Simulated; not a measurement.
# Sn3Te2: one candidate structure, part 3 of 3

Where does Sn3Te2 go from the start given, anti-A-type sesquioxide type (P-3m1, No. 164)?

DFT PBE, scalar-relativistic, plane waves, PAW. The steps go on from the part before.

### Step 4. The relaxation

input.yaml reads:

```yaml
crystal:
  lattice:
    - [4.2881226595, 0.0, 0.0]
    - [-2.1440613297, 3.7136231577, 0.0]
    - [0.0, 0.0, 9.9688401609]
  atoms:
    - { symbol: Sn, position: [0.0, 0.0, 0.0] }
    - { symbol: Sn, position: [0.3333333333, 0.6666666667, 0.6033056974] }
    - { symbol: Sn, position: [0.6666666667, 0.3333333333, 0.3966943026] }
    - { symbol: Te, position: [0.3333333333, 0.6666666667, 0.196850283] }
    - { symbol: Te, position: [0.6666666667, 0.3333333333, 0.803149717] }
basis:
  ecutwfc: 420
kpoints:
  mp_grid: { grid: [12, 12, 4] }
hamiltonian:
  xc: pbe
scf:
  occupations: { method: gaussian, width: 0.1 }
output:
  forces: true
  stress: true
  eigenvalues: true
relax:
  adjacent_minimum: "off"
  f_tol: 0.01
  max_steps: 80
  cell: { stress_tol: 0.05 }
```

The run is started by

```sh
$ dft run input.yaml --threads 1 --pin off --max-ram 2560MiB --backend cpu --events-out ev --progress --plain --runs-dir out
```

The program printed:

```text
Warning: RAYON_NUM_THREADS=1 ignored (pool sized by the plan → 1); use --threads N
Engine: dft, x86_64-unknown-linux-gnu
Pseudopotentials: kind: paw
Pseudopotential: Sn, paw, valence charge 14, recommended cutoff 420 eV (normal), Sn.paw
Pseudopotential: Te, paw, valence charge 16, recommended cutoff 420 eV (normal), Te.paw
Functional definition: PBE
  parameter kappa = 0.804
  parameter beta = 0.06672455060314922
  exchange = pbe_x(kappa = kappa, mu = beta*pi^2/3)
  correlation = pbe_c(beta = beta)
Crystal: 5 atoms, lattice volume = 158.749 Å³
Basis set: ecut = 420 eV, 3087 PW (Γ), exchange–correlation on 60×60×144 points (8 copies of the dense FFT grid, shifted against one another)
Bands: 45, of which v1, the nominal top of the filled ones, is band 37 counted from 1 (36 counted from 0)
Symmetry: 12 space group operations
Space group: P-3m1 (ITA 164), of the structure as read, at distance tolerance 5.4e-5 Å
k-points: 69 of 576
Non-local potential: Sn, projectors of the file, l = 0: 2, l = 1: 2, l = 2: 2, l = 3: 2
Non-local potential: Te, projectors of the file, l = 0: 2, l = 1: 2, l = 2: 2, l = 3: 2
PAW form: soft (Blöchl's): semilocal exchange-correlation on the pseudo side does not see the compensation charge
PAW one-centre angular grid: Sn, 590 points (default); XC on 64 Gauss nodes
PAW one-centre angular grid: Te, 590 points (default); XC on 64 Gauss nodes
Initial density: superposition of atomic densities (neutral atoms: chi_scale 0, normalization atom), corrected by the library's trained network
Initial wavefunctions: pseudopotential atomic-orbital guess
Functional: x = pbe(κ = 0.804, μ = 0.2195149727645171), c = pbe(β = 0.06672455060314922)
SCF iter   1: F=—  HF=-32033.012508 eV  |F-HF|=—  |Δ(HF+E_count)|=         —  Δρ=1.32e-3  dr2=3.79e-3  ethr=1.77e-3  ⟨swp⟩=9.0  Hψ=13503  notcnv=0  defer=4
preconditioner: auto → Kerker (q_TF=auto, 2.402 Å⁻¹)  [metal: Δε(μ)=0.018 eV  Ē_g=7.764 eV  σ=0.100 eV  W_gap=0.10  n_scr=36 (ndim 8)  ℏωp=14.4 eV  f_vac=0.004  D(μ)=2.39/eV (n_scr^D=4)]
SCF iter   2: F=—  HF=-32033.009612 eV  |F-HF|=—  |Δ(HF+E_count)|=   2.90e-3  Δρ=8.16e-4  dr2=1.80e-3  ethr=5.13e-6  ⟨swp⟩=2.6  Hψ=6709  notcnv=0  defer=4
SCF iter   3: F=—  HF=-32033.009937 eV  |F-HF|=—  |Δ(HF+E_count)|=   3.25e-4  Δρ=3.61e-4  dr2=2.43e-4  ethr=2.44e-6  ⟨swp⟩=2.0  Hψ=4838  notcnv=0  defer=4
SCF iter   4: F=—  HF=-32033.009899 eV  |F-HF|=—  |Δ(HF+E_count)|=   3.78e-5  Δρ=1.52e-4  dr2=3.66e-5  ethr=3.28e-7  ⟨swp⟩=3.0  Hψ=4882  notcnv=0  defer=4
SCF iter   5: F=—  HF=-32033.009888 eV  |F-HF|=—  |Δ(HF+E_count)|=   1.07e-5  Δρ=3.16e-5  dr2=2.60e-6  ethr=4.95e-8  ⟨swp⟩=2.0  Hψ=4867  notcnv=0  defer=4
SCF iter   6: F=—  HF=-32033.009890 eV  |F-HF|=—  |Δ(HF+E_count)|=   1.10e-6  Δρ=1.43e-5  dr2=4.71e-7  ethr=3.51e-9  ⟨swp⟩=2.0  Hψ=3808  notcnv=0  defer=4
SCF iter   7: F=-32033.009890 eV  HF=-32033.009890 eV  |F-HF|=1.34e-8  |Δ(HF+E_count)|=   2.92e-8  Δρ=5.24e-6  dr2=5.94e-8  ethr=1.35e-10  ⟨swp⟩=10.2  Hψ=14285  notcnv=0
SCF 1 converged in 7 iterations: F = -32033.009890 eV  dr2 = 5.94e-8
relax step   1: F+E_penalty+E_count = -32033.00988959 eV  Δ(F+E_penalty+E_count) = +0.000e0 eV  max|allowed force component| = 7.860e-2 eV/Å  Δτ_max = 0.0000 Å  P = +0.106 GPa  Ω = 158.749 Å³  (7 SCF iters, dr2 threshold 1.00e-7 eV, accepted)
Crystal: 5 atoms, lattice volume = 159.216 Å³
Basis set: ecut = 420 eV, 3099 PW (Γ), exchange–correlation on 60×60×144 points (8 copies of the dense FFT grid, shifted against one another)
Initial density: handed on by an earlier stage of this run
Initial wavefunctions: those handed on with the density
iter 1 solved again at ethr=6.60e-7 eV; its pass at ethr=3.10e-3 eV (dr2=4.88e-4 eV) is discarded
SCF iter   1: F=—  HF=-32033.012189 eV  |F-HF|=—  |Δ(HF+E_count)|=         —  Δρ=3.42e-4  dr2=4.71e-4  ethr=6.60e-7  ⟨swp⟩=3.0  Hψ=14959  notcnv=0
preconditioner: auto → Kerker (q_TF=auto, 2.401 Å⁻¹)  [metal: Δε(μ)=0.027 eV  Ē_g=7.754 eV  σ=0.100 eV  W_gap=0.15  n_scr=36 (ndim 8)  ℏωp=14.4 eV  f_vac=0.004  D(μ)=2.15/eV (n_scr^D=4)]
SCF iter   2: F=—  HF=-32033.012170 eV  |F-HF|=—  |Δ(HF+E_count)|=   1.92e-5  Δρ=2.08e-4  dr2=2.07e-4  ethr=6.37e-7  ⟨swp⟩=1.0  Hψ=3105  notcnv=0
SCF iter   3: F=—  HF=-32033.012156 eV  |F-HF|=—  |Δ(HF+E_count)|=   1.37e-5  Δρ=3.76e-5  dr2=1.41e-5  ethr=2.79e-7  ⟨swp⟩=1.6  Hψ=3160  notcnv=0
SCF iter   4: F=—  HF=-32033.012155 eV  |F-HF|=—  |Δ(HF+E_count)|=   1.41e-6  Δρ=2.05e-5  dr2=2.10e-6  ethr=1.91e-8  ⟨swp⟩=2.3  Hψ=4472  notcnv=0
SCF iter   5: F=-32033.012155 eV  HF=-32033.012155 eV  |F-HF|=2.52e-8  |Δ(HF+E_count)|=   4.88e-8  Δρ=6.66e-6  dr2=1.75e-7  ethr=5.22e-10  ⟨swp⟩=7.5  Hψ=13657  notcnv=0
SCF 2 converged in 5 iterations: F = -32033.012155 eV  dr2 = 1.75e-7
relax step   2: F+E_penalty+E_count = -32033.01215482 eV  Δ(F+E_penalty+E_count) = -2.265e-3 eV  max|allowed force component| = 3.602e-2 eV/Å  Δτ_max = 0.0130 Å  P = +0.014 GPa  Ω = 159.216 Å³  energy of the carried Pulay correction = -7.950e-5 eV  (5 SCF iters, dr2 threshold 3.86e-7 eV, accepted)
Crystal: 5 atoms, lattice volume = 159.265 Å³
iter 1 solved again at ethr=6.92e-7 eV; its pass at ethr=3.10e-3 eV (dr2=5.12e-4 eV) is discarded
SCF iter   1: F=—  HF=-32033.013135 eV  |F-HF|=—  |Δ(HF+E_count)|=         —  Δρ=3.89e-4  dr2=4.96e-4  ethr=6.92e-7  ⟨swp⟩=2.9  Hψ=17064  notcnv=0
preconditioner: auto → Kerker (q_TF=auto, 2.401 Å⁻¹)  [metal: Δε(μ)=0.031 eV  Ē_g=7.749 eV  σ=0.100 eV  W_gap=0.17  n_scr=36 (ndim 8)  ℏωp=14.4 eV  f_vac=0.003  D(μ)=1.85/eV (n_scr^D=4)]
SCF iter   2: F=—  HF=-32033.013116 eV  |F-HF|=—  |Δ(HF+E_count)|=   1.86e-5  Δρ=2.38e-4  dr2=2.36e-4  ethr=6.70e-7  ⟨swp⟩=1.0  Hψ=3105  notcnv=0
SCF iter   3: F=—  HF=-32033.013109 eV  |F-HF|=—  |Δ(HF+E_count)|=   7.48e-6  Δρ=3.61e-5  dr2=1.14e-5  ethr=3.18e-7  ⟨swp⟩=1.9  Hψ=3194  notcnv=0
SCF iter   4: F=—  HF=-32033.013102 eV  |F-HF|=—  |Δ(HF+E_count)|=   6.40e-6  Δρ=1.84e-5  dr2=1.09e-6  ethr=1.54e-8  ⟨swp⟩=2.0  Hψ=3568  notcnv=0
SCF iter   5: F=—  HF=-32033.013102 eV  |F-HF|=—  |Δ(HF+E_count)|=   3.55e-8  Δρ=5.67e-6  dr2=1.43e-7  ethr=1.47e-9  ⟨swp⟩=2.7  Hψ=4760  notcnv=0
SCF iter   6: F=-32033.013102 eV  HF=-32033.013102 eV  |F-HF|=3.87e-9  |Δ(HF+E_count)|=   1.95e-8  Δρ=1.69e-6  dr2=6.46e-9  ethr=1.10e-10  ⟨swp⟩=6.9  Hψ=12696  notcnv=0
SCF 3 converged in 6 iterations: F = -32033.013102 eV  dr2 = 6.46e-9
relax step   3: F+E_penalty+E_count = -32033.01310236 eV  Δ(F+E_penalty+E_count) = -9.475e-4 eV  max|allowed force component| = 1.313e-2 eV/Å  Δτ_max = 0.0181 Å  P = +0.020 GPa  Ω = 159.265 Å³  energy of the carried Pulay correction = -8.770e-5 eV  (6 SCF iters, dr2 threshold 8.11e-8 eV, accepted)
Crystal: 5 atoms, lattice volume = 159.362 Å³
iter 1 solved again at ethr=3.40e-8 eV; its pass at ethr=3.10e-3 eV (dr2=2.52e-5 eV) is discarded
SCF iter   1: F=—  HF=-32033.013140 eV  |F-HF|=—  |Δ(HF+E_count)|=         —  Δρ=1.23e-4  dr2=2.28e-5  ethr=3.40e-8  ⟨swp⟩=3.0  Hψ=15010  notcnv=0
preconditioner: auto → Kerker (q_TF=auto, 2.401 Å⁻¹)  [metal: Δε(μ)=0.023 eV  Ē_g=7.743 eV  σ=0.100 eV  W_gap=0.13  n_scr=36 (ndim 8)  ℏωp=14.4 eV  f_vac=0.002  D(μ)=1.89/eV (n_scr^D=4)]
SCF iter   2: F=—  HF=-32033.013136 eV  |F-HF|=—  |Δ(HF+E_count)|=   3.20e-6  Δρ=7.29e-5  dr2=8.77e-6  ethr=3.09e-8  ⟨swp⟩=1.0  Hψ=3141  notcnv=0
SCF iter   3: F=—  HF=-32033.013135 eV  |F-HF|=—  |Δ(HF+E_count)|=   1.21e-6  Δρ=1.66e-5  dr2=7.80e-7  ethr=1.19e-8  ⟨swp⟩=2.1  Hψ=3882  notcnv=0
SCF iter   4: F=—  HF=-32033.013135 eV  |F-HF|=—  |Δ(HF+E_count)|=   4.55e-8  Δρ=5.99e-6  dr2=1.39e-7  ethr=1.05e-9  ⟨swp⟩=2.4  Hψ=5150  notcnv=0
SCF iter   5: F=—  HF=-32033.013135 eV  |F-HF|=—  |Δ(HF+E_count)|=   2.17e-8  Δρ=2.25e-6  dr2=4.12e-8  ethr=1.87e-10  ⟨swp⟩=2.0  Hψ=3725  notcnv=0
SCF iter   6: F=-32033.013135 eV  HF=-32033.013135 eV  |F-HF|=5.38e-9  |Δ(HF+E_count)|=   3.88e-9  Δρ=8.68e-7  dr2=6.26e-9  ethr=1.46e-11  ⟨swp⟩=4.3  Hψ=12843  notcnv=0
SCF 4 converged in 6 iterations: F = -32033.013135 eV  dr2 = 6.26e-9
relax step   4: F+E_penalty+E_count = -32033.01313532 eV  Δ(F+E_penalty+E_count) = -3.296e-5 eV  max|allowed force component| = 6.953e-3 eV/Å  Δτ_max = 0.0053 Å  P = -0.023 GPa  Ω = 159.362 Å³  energy of the carried Pulay correction = -1.043e-4 eV  (6 SCF iters, dr2 threshold 1.08e-8 eV, accepted)
Initial wavefunctions: pseudopotential atomic-orbital guess (no wavefunctions were taken with the density)
iter 1 solved again at ethr=3.17e-7 eV; its pass at ethr=3.10e-3 eV (dr2=2.35e-4 eV) is discarded
SCF iter   1: F=—  HF=-32033.013116 eV  |F-HF|=—  |Δ(HF+E_count)|=         —  Δρ=7.84e-5  dr2=2.29e-7  ethr=3.17e-7  ⟨swp⟩=3.6  Hψ=21613  notcnv=0
eigensolver tolerance schedule: the retry pair's looser diagonalisation over-reported the residual by 1021.58 of it (diagonalisation noise at 0.12 of the residual, at the tolerance the schedule requests for it); recorded, not acted on — ethr = c·dr2/N_el stays at c = 1.0e-1
preconditioner: auto → Kerker (q_TF=auto, 2.401 Å⁻¹)  [metal: Δε(μ)=0.023 eV  Ē_g=7.743 eV  σ=0.100 eV  W_gap=0.13  n_scr=36 (ndim 8)  ℏωp=14.4 eV  f_vac=0.003  D(μ)=1.88/eV (n_scr^D=4)]
SCF iter   2: F=—  HF=-32033.013218 eV  |F-HF|=—  |Δ(HF+E_count)|=   1.01e-4  Δρ=3.97e-5  dr2=5.95e-8  ethr=3.10e-10  ⟨swp⟩=3.0  Hψ=6173  notcnv=0
SCF iter   3: F=—  HF=-32033.013254 eV  |F-HF|=—  |Δ(HF+E_count)|=   3.57e-5  Δρ=1.93e-6  dr2=1.29e-9  ethr=8.05e-11  ⟨swp⟩=1.8  Hψ=3338  notcnv=0
SCF iter   4: F=—  HF=-32033.013254 eV  |F-HF|=—  |Δ(HF+E_count)|=   7.52e-8  Δρ=2.81e-7  dr2=4.87e-10  ethr=1.74e-12  ⟨swp⟩=2.6  Hψ=5750  notcnv=0
SCF iter   5: F=—  HF=-32033.013254 eV  |F-HF|=—  |Δ(HF+E_count)|=  5.20e-10  Δρ=9.77e-8  dr2=1.13e-10  ethr=1.00e-12  ⟨swp⟩=1.0  Hψ=3106  notcnv=0
SCF iter   6: F=-32033.013254 eV  HF=-32033.013254 eV  |F-HF|=0.00e0  |Δ(HF+E_count)|=  3.64e-12  Δρ=5.67e-8  dr2=7.58e-12  ethr=1.00e-12  ⟨swp⟩=6.6  Hψ=12306  notcnv=0
SCF 5 converged in 6 iterations: F = -32033.013254 eV  dr2 = 7.58e-12
relax step   5: F+E_penalty+E_count = -32033.01325368 eV  Δ(F+E_penalty+E_count) = -1.184e-4 eV  max|allowed force component| = 6.953e-3 eV/Å  Δτ_max = 0.0000 Å  P = -0.023 GPa  Ω = 159.362 Å³  stress off target by 3.47e-2 GPa  SCF on the basis re-selected at this cell (its energy is not comparable with the rows above)  (6 SCF iters)
basis re-selected at this cell: Δ(F+E_penalty+E_count) = -1.184e-4 eV, ΔP = -0.000 GPa vs the last step (what re-selecting the basis moved, of the pressure what is left beyond the Pulay correction that the steps carried, after the strain that the cell walked since its last selection, with what the two solves' SCF thresholds leave and, on support functions, any second-order correction that the steps lacked; it is no measure of the basis error at this ecutwfc). This SCF's stress stands 3.47e-2 GPa from its target on what of the cell is left free (relax.cell.stress_tol is 5.00e-2 GPa) and its largest allowed force component is 6.95e-3 eV/Å (relax.f_tol is 1.00e-2 eV/Å): within both
SCF converged after 6 iterations
Free energy (F): -32033.013254 eV
Harris-Foulkes:  -32033.013254 eV  (|F-HF|=0.00e0)
Internal energy: -32033.003834 eV  (E = F + TS)
E sigma→0 (E₀):  -32033.008544 eV
Entropy (-TS):   -0.009420 eV (-1.884 meV/atom)
Fermi energy:    9.208933 eV
--- Per-component energies (eV) ---
  E_band       = -835.461071
  E_kinetic    = 915.948032
  E_local      = -5373.891772  (includes V_loc(G=0)·N_el)
  E_nonlocal   = -718.844051
  E_hartree    = 3326.221528
  E_xc         = -1396.376978
  E_vxc        = -495.753700  (∫ρ·V_xc dr)
  E_paw        = -21727.188649  (= ΣΔE_a)
  E_vpaw       = -1815.362316  (= ΣTr[D̂ρ^β])
  E_aug_tail   = -0.000333  (compensation charges beyond the density's cutoff)
  E_ewald      = -7058.871611
  E_smearing   = -0.009420  (= −TS)
  E_closure    = 0.000000  (closes the sum)
  Σ components = -32033.013254   (vs F -32033.013254, Δ=0.00e0)
--- Forces (eV/Å), atoms counted from 1 ---
  atom   1  Sn     0.00000000     0.00000000     0.00000000
  atom   2  Sn     0.00000000     0.00000000     0.00320530
  atom   3  Sn    -0.00000000    -0.00000000    -0.00320530
  atom   4  Te     0.00000000     0.00000000    -0.00695257
  atom   5  Te    -0.00000000    -0.00000000     0.00695257
  max |Σ_I F_I| component: 3.61e-18 eV/Å
--- Stress (GPa, compression-positive) ---
       -0.017583       0.000000      -0.000000
        0.000000      -0.017583      -0.000000
       -0.000000      -0.000000      -0.034720
  P = ⅓ Tr σ = -0.0233 GPa (-0.233 kbar)
--- Band table (eV; the first three rows and the last of 69) ---
  k-point 0: bands = ["-27.9061", "-27.9059", "-27.8981", "-27.8981", "-27.8979", "-27.8979", "-27.8731", "-27.8731", "-27.8731", "-27.8731", "-12.5696", "-12.5696", "-12.5275", "-12.5275", "-12.5234", "-12.5023", "-12.5023", "-12.4955", "-12.4913", "-12.4913", "-12.4737", "-12.4737", "-12.4610", "-12.4264", "-12.4264", "-3.3345", "-2.7455", "0.0290", "2.8627", "3.3213", "7.7189", "7.7189", "7.7614", "7.7614", "7.9611", "8.2959", "10.6171", "10.6171", "10.8193", "10.8850", "10.8850", "11.1094", "12.4932", "12.4932", "13.9044"]
  k-point 1: bands = ["-27.9061", "-27.9059", "-27.8981", "-27.8981", "-27.8979", "-27.8979", "-27.8731", "-27.8731", "-27.8731", "-27.8731", "-12.5696", "-12.5696", "-12.5275", "-12.5275", "-12.5234", "-12.5022", "-12.5022", "-12.4955", "-12.4913", "-12.4913", "-12.4737", "-12.4737", "-12.4610", "-12.4264", "-12.4264", "-3.2964", "-2.8160", "0.2458", "2.0339", "4.2019", "7.2408", "7.6541", "7.6541", "7.8411", "7.8411", "8.9146", "10.2504", "10.3130", "10.3130", "11.3330", "11.3330", "11.7049", "12.3303", "12.3303", "13.3161"]
  k-point 2: bands = ["-27.9061", "-27.9059", "-27.8981", "-27.8981", "-27.8979", "-27.8979", "-27.8731", "-27.8731", "-27.8731", "-27.8731", "-12.5696", "-12.5696", "-12.5276", "-12.5276", "-12.5234", "-12.5021", "-12.5021", "-12.4955", "-12.4913", "-12.4913", "-12.4738", "-12.4738", "-12.4610", "-12.4264", "-12.4264", "-3.2458", "-2.8973", "0.5898", "1.4360", "4.8315", "6.6847", "7.6235", "7.6235", "7.8871", "7.8871", "9.5626", "9.6138", "10.1599", "10.1599", "11.8618", "11.8618", "11.9376", "11.9376", "12.1904", "12.9448"]
  k-point 68: bands = ["-27.9051", "-27.9051", "-27.8986", "-27.8984", "-27.8984", "-27.8983", "-27.8722", "-27.8721", "-27.8721", "-27.8721", "-12.5682", "-12.5173", "-12.5173", "-12.5134", "-12.5078", "-12.5078", "-12.5003", "-12.5003", "-12.4887", "-12.4887", "-12.4878", "-12.4777", "-12.4665", "-12.4665", "-12.4304", "-1.9032", "-1.9032", "1.8719", "2.0180", "2.0180", "4.7061", "5.5039", "5.5039", "5.6858", "5.6858", "7.0148", "7.4877", "10.4809", "10.4809", "11.2478", "11.2478", "12.0788", "12.6098", "14.7046", "14.7046"]
--- Relaxed structure (4 steps of the walk, 4 accepted, 1 SCFs on fresh bases) ---
  F+E_penalty+E_count = -32033.01325368 eV   max|allowed force component| = 6.953e-3 eV/Å   (the final SCF, on the basis selected at the relaxed cell)
  cell:  # Å, volume = 159.3621 Å³
    - [4.275239719124516, -2.878080459798666e-11, 1.0981997824688412e-18]
    - [-2.1376198595373332, 3.702466204044469, -5.490998912280177e-19]
    - [2.5530468611642624e-18, 1.1228392384565608e-33, 10.067777263074381]
  atoms:
    - { symbol: Sn, position: [-2.6912689779168827e-36, 1.7287070358505297e-36, 1.7401457421102775e-19] }
    - { symbol: Sn, position: [0.33333333333333326, 0.6666666666666664, 0.6059374672954542] }
    - { symbol: Sn, position: [0.6666666666666666, 0.33333333333333326, 0.39406253270454555] }
    - { symbol: Te, position: [0.33333333333333326, 0.6666666666666664, 0.19793381153680784] }
    - { symbol: Te, position: [0.6666666666666666, 0.33333333333333326, 0.8020661884631921] }
```

Run time: 3.4 min. Hardware: 1 thread of AMD EPYC 7R43 (Zen 3), shared host; peak memory 0.69 GiB.

Relaxation path:

| step | energy from step 1 (eV/cell) | largest force component (eV/Å) | pressure (GPa) | volume (Å³) |
| --- | --- | --- | --- | --- |
| 1 | 0.0000 | 0.0786 | 0.11 | 158.75 |
| 2 | -0.0023 | 0.0360 | 0.01 | 159.22 |
| 3 | -0.0032 | 0.0131 | 0.02 | 159.26 |
| 4 | -0.0032 | 0.0070 | -0.02 | 159.36 |
| 5 | -0.0034 | 0.0070 | -0.02 | 159.36 |

Step 1 is the start. Step 5 repeats the geometry before it on a plane-wave basis chosen anew for that cell, so its energy need not be comparable with the rows above.

|  | before | after | change |
| --- | --- | --- | --- |
| a (Å) | 4.288 | 4.275 | -0.3 % |
| b (Å) | 4.288 | 4.275 | -0.3 % |
| c (Å) | 9.969 | 10.068 | +1.0 % |
| volume (Å³/atom) | 31.75 | 31.87 | +0.4 % |
| shortest distance (Å) | 3.159 | 3.161 | +0.1 % |
| space group (0.01 Å) | P-3m1 | P-3m1 | same |

Forces and stress were held to the start's 12 operations: a distortion of lower symmetry was not tested.

### Step 5. A run with other settings

input.yaml reads:

```yaml
crystal:
  lattice:
    - [4.2752397191, 0.0, 0.0]
    - [-2.1376198595, 3.702466204, 0.0]
    - [0.0, 0.0, 10.0677772631]
  atoms:
    - { symbol: Sn, position: [0.0, 0.0, 0.0] }
    - { symbol: Sn, position: [0.3333333333, 0.6666666667, 0.6059374673] }
    - { symbol: Sn, position: [0.6666666667, 0.3333333333, 0.3940625327] }
    - { symbol: Te, position: [0.3333333333, 0.6666666667, 0.1979338115] }
    - { symbol: Te, position: [0.6666666667, 0.3333333333, 0.8020661885] }
basis:
  ecutwfc: 420
kpoints:
  mp_grid: { grid: [12, 12, 4] }
hamiltonian:
  xc: pbe
scf:
  occupations: { method: fixed }
  max_iter: 50
output:
  forces: true
  eigenvalues: true
  stress: true
```

The run is started by

```sh
$ dft run input.yaml --threads 1 --pin off --max-ram 2560MiB --backend cpu --events-out ev --progress --plain --runs-dir out
```

The program printed, cut to the lines that bear on the results:

```text
Warning: RAYON_NUM_THREADS=1 ignored (pool sized by the plan → 1); use --threads N
[...]
Pseudopotentials: kind: paw
Pseudopotential: Sn, paw, valence charge 14, recommended cutoff 420 eV (normal), Sn.paw
Pseudopotential: Te, paw, valence charge 16, recommended cutoff 420 eV (normal), Te.paw
Functional definition: PBE
[...]
Crystal: 5 atoms, lattice volume = 159.362 Å³
Basis set: ecut = 420 eV, 3099 PW (Γ), exchange–correlation on 60×60×144 points (8 copies of the dense FFT grid, shifted against one another)
[...]
WARN: a fill by count may have filled part of one level: at k-index 66 the highest filled band, 8.643323 eV, and the lowest empty band, 8.643323 eV, stand 3.375e-14 eV apart, within the solve's uncertainty, 3.162e-4 eV. If they are one level, whatever splits it, however little, can move [...]
Free energy (F): -32032.644389 eV
[...]
E sigma→0 (E₀):  -32032.644389 eV
Fermi energy:    10.626019 eV
[...]
--- Forces (eV/Å), atoms counted from 1 ---
  atom   1  Sn     0.00000000     0.00000000     0.00000000
  atom   2  Sn     0.00000000    -0.00000000     0.15135330
  atom   3  Sn    -0.00000000     0.00000000    -0.15135330
  atom   4  Te    -0.00000000    -0.00000000     0.04277419
  atom   5  Te     0.00000000     0.00000000    -0.04277419
[...]
--- Stress (GPa, compression-positive) ---
        1.820236       0.000000      -0.000000
        0.000000       1.820236       0.000000
       -0.000000       0.000000      -1.731545
  P = ⅓ Tr σ = 0.6363 GPa (6.363 kbar)
--- Band table (eV; the first three rows and the last of 69) ---
[...]
```

It took 61 s on 1 thread of AMD EPYC 7R43 (Zen 3), shared host; peak memory 0.66 GiB.

### Step 6. A look at that input

The program finished normally, with warnings (band overlap at count, metallic iterate, unresolved pair at count). Its log warns: «a fill by count may have filled part of one level: at k-index 66 the highest filled band, 8.643323 eV, and the lowest empty band, 8.643323 eV, stand 3.375e-14 eV apart ...»

In the input, scf.occupations.method is fixed; scf.occupations.width is missing. The risk: fixed occupations where they can't hold. It still converged here, which does not make the setting sound.

The way back: set scf.occupations.method to gaussian and scf.occupations.width to 0.1.

| run | ending | energy change | pressure (GPa) | gap (eV) | force (eV/Å) | cycles | time |
| --- | --- | --- | --- | --- | --- | --- | --- |
| step 4 | converged | 0 | 0.0 | 0.00 | 0.01 | - | 3.4 min |
| altered | converged | +72.8 meV/atom (σ→0) | 0.6 | 0.00 | 0.15 | 7 | 61 s |

Changing the smearing moves the energy by +72.8 meV/atom (σ→0 values), and the pressure goes from 0.0 to 0.6 GPa and the largest force goes from 0.01 to 0.15 eV/Å.

### Step 7. Results

This closing draws on all 3 parts. Changes of volume or cell count from the first structure of part 1.

Formation energies count from the elements, computed with the same settings in runs not shown here.

```
                          quantity                                                                        value
                              cell  a = 4.275 Å, b = 4.275 Å, c = 10.068 Å, α = 90.00°, β = 90.00°, γ = 120.00°
                       space group                                                              P-3m1 (No. 164)
                            volume                                                                31.87 Å³/atom
                   gap on the mesh                                                                 none (metal)
formation energy from the elements                                                               -0.091 eV/atom
```

The space group stayed P-3m1, and from the first guess the volume went from 27.96 to 31.87 Å³/atom. With -0.09 eV/atom it lies under the elements, which doesn't yet make it stable against other compounds of them. The runs treat Te without spin-orbit coupling.
